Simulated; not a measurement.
# CHFNSi (SMILES N#C[SiH]F): UHF/3-21G

Aim: the vertical doublet–quartet gap of CHFNSi at UHF/3-21G, from 2 runs. 

The calculation is run with an electronic-structure code.

75 further runs of the same task are left out: 75 set aside as unsound or not needed. Runs told in other sessions of the task aren't counted.

## Step 1: The structure to begin with

The species is CHFNSi (5 atoms), meant as a doublet with charge 0. SMILES: `N#C[SiH]F`. The shape is that of a PBE0-D4/def2-TZVP optimisation.

Bond lengths: N1–C2 1.154 Å, C2–Si3 1.837 Å, Si3–F4 1.591 Å, Si3–H5 1.482 Å. Angles: N1–C2–Si3 173.9°, C2–Si3–F4 108.1°, C2–Si3–H5 109.3°, F4–Si3–H5 109.8°.

## Step 2: The energy at UHF/3-21G

Input file run.yaml:

```yaml
crystal:
  periodic: [false, false, false]
  atoms:
    - {symbol: N, position_ang: [1.347400, -1.164000, 1.391300]}
    - {symbol: C, position_ang: [0.713800, -0.590000, 0.616200]}
    - {symbol: Si, position_ang: [-0.146100, 0.297600, -0.743500]}
    - {symbol: F, position_ang: [-1.590300, -0.347100, -0.917700]}
    - {symbol: H, position_ang: [-0.274900, 1.730000, -0.387600]}
basis:
  gaussian:
    orbitals: 3-21G.json
output:
  orbitals: {seedname: orbitals}
magnetization:
  spin_polarized: true
  initial_magnetization: 1
hamiltonian:
  xc: hf
accuracy: high
```

The basis set 3-21G is read from a file made from the Basis Set Exchange's data (not shown).

Started as:

```sh
$ dft run run.yaml --threads 1 --pin off --max-ram 2610MiB --events-out events.jsonl --progress --plain --runs-dir runs
```

Standard output:

```text
Warning: RAYON_NUM_THREADS=1 ignored (pool sized by the plan → 1); use --threads N
Functional definition: HF
  name "HF"
  exchange = exact_x
  correlation = 0
923 factors; integrals over basis functions are off by at most 5.1e-9 eV
mean field evaluation 1: about -13022.8473 eV, gradient 2.4e1 eV
mean field evaluation 2: about -13022.8584 eV, gradient 2.4e1 eV
mean field evaluation 4: about -13025.9105 eV, gradient 2.9e0 eV
mean field evaluation 8: about -13026.0029 eV, gradient 4.4e-1 eV
mean field evaluation 16: about -13026.0211 eV, gradient 7.8e-3 eV
mean field evaluation 32: about -13022.3253 eV, gradient 1.2e1 eV
mean field -13026.02114708 eV, -478.6974478011 hartree, gradient 1.3e-8 eV, S^2 0.820063; 0 other end points of the search recorded, 0 dependent functions left out
reference -13026.02114708 eV, -478.6974478011 hartree; 19, 18 occupied and 23, 24 virtual orbitals, 923 factors
Total energy: -13026.02114708 eV, -478.6974478011 hartree
```

Run time: 1.1 s. Hardware: 1 thread of Arm Neoverse V1, shared host; peak memory 0.1 GiB.

## Step 3: The quartet

Input file run.yaml:

```yaml
crystal:
  periodic: [false, false, false]
  atoms:
    - symbol: "N"
      position_ang: [1.347400, -1.164000, 1.391300]
    - symbol: C
      position_ang: [0.713800, -0.590000, 0.616200]
    - symbol: Si
      position_ang: [-0.146100, 0.297600, -0.743500]
    - symbol: F
      position_ang: [-1.590300, -0.347100, -0.917700]
    - symbol: H
      position_ang: [-0.274900, 1.730000, -0.387600]
basis:
  gaussian: {orbitals: 3-21G.json}
magnetization: {spin_polarized: true, initial_magnetization: 3}
hamiltonian: {xc: hf}
accuracy: high
output: {orbitals: {seedname: orbitals}}
```

The basis set 3-21G is read from a file made from the Basis Set Exchange's data (not shown).

Started as:

```sh
$ dft run run.yaml --threads 1 --pin off --max-ram 2610MiB --events-out events.jsonl --progress --plain --runs-dir runs
```

Standard output, cut to the lines that bear on the results:

```text
Warning: RAYON_NUM_THREADS=1 ignored (pool sized by the plan → 1); use --threads N
[... 2 set-up lines as earlier in the session ...]
[...]
923 factors; integrals over basis functions are off by at most 5.1e-9 eV
[...]
mean field -13020.71851948 eV, -478.5025798309 hartree, gradient 2.4e-8 eV, S^2 3.781987; 6 other end points of the search recorded, 0 dependent functions left out
reference -13020.71851948 eV, -478.5025798309 hartree; 20, 17 occupied and 22, 25 virtual orbitals, 923 factors
Total energy: -13020.71851948 eV, -478.5025798309 hartree
```

It took 2.7 s on 1 thread of Arm Neoverse V1, shared host; peak memory 0.11 GiB.

## Step 4: What came out

Level: UHF/3-21G.

```
                                        quantity          value
                           doublet: total energy  -478.69745 Eh
     doublet: HOMO energy (highest over α and β)      -10.35 eV
      doublet: LUMO energy (lowest over α and β)        0.13 eV
                                   doublet: ⟨S²⟩          0.820
                           quartet: total energy  -478.50258 Eh
     quartet: HOMO energy (highest over α and β)       -7.78 eV
      quartet: LUMO energy (lowest over α and β)       -0.88 eV
                                   quartet: ⟨S²⟩          3.782
vertical energy of the quartet above the doublet       5.303 eV
```

What this shows: At this shape the quartet lies 5.30 eV (122 kcal/mol) above the doublet.
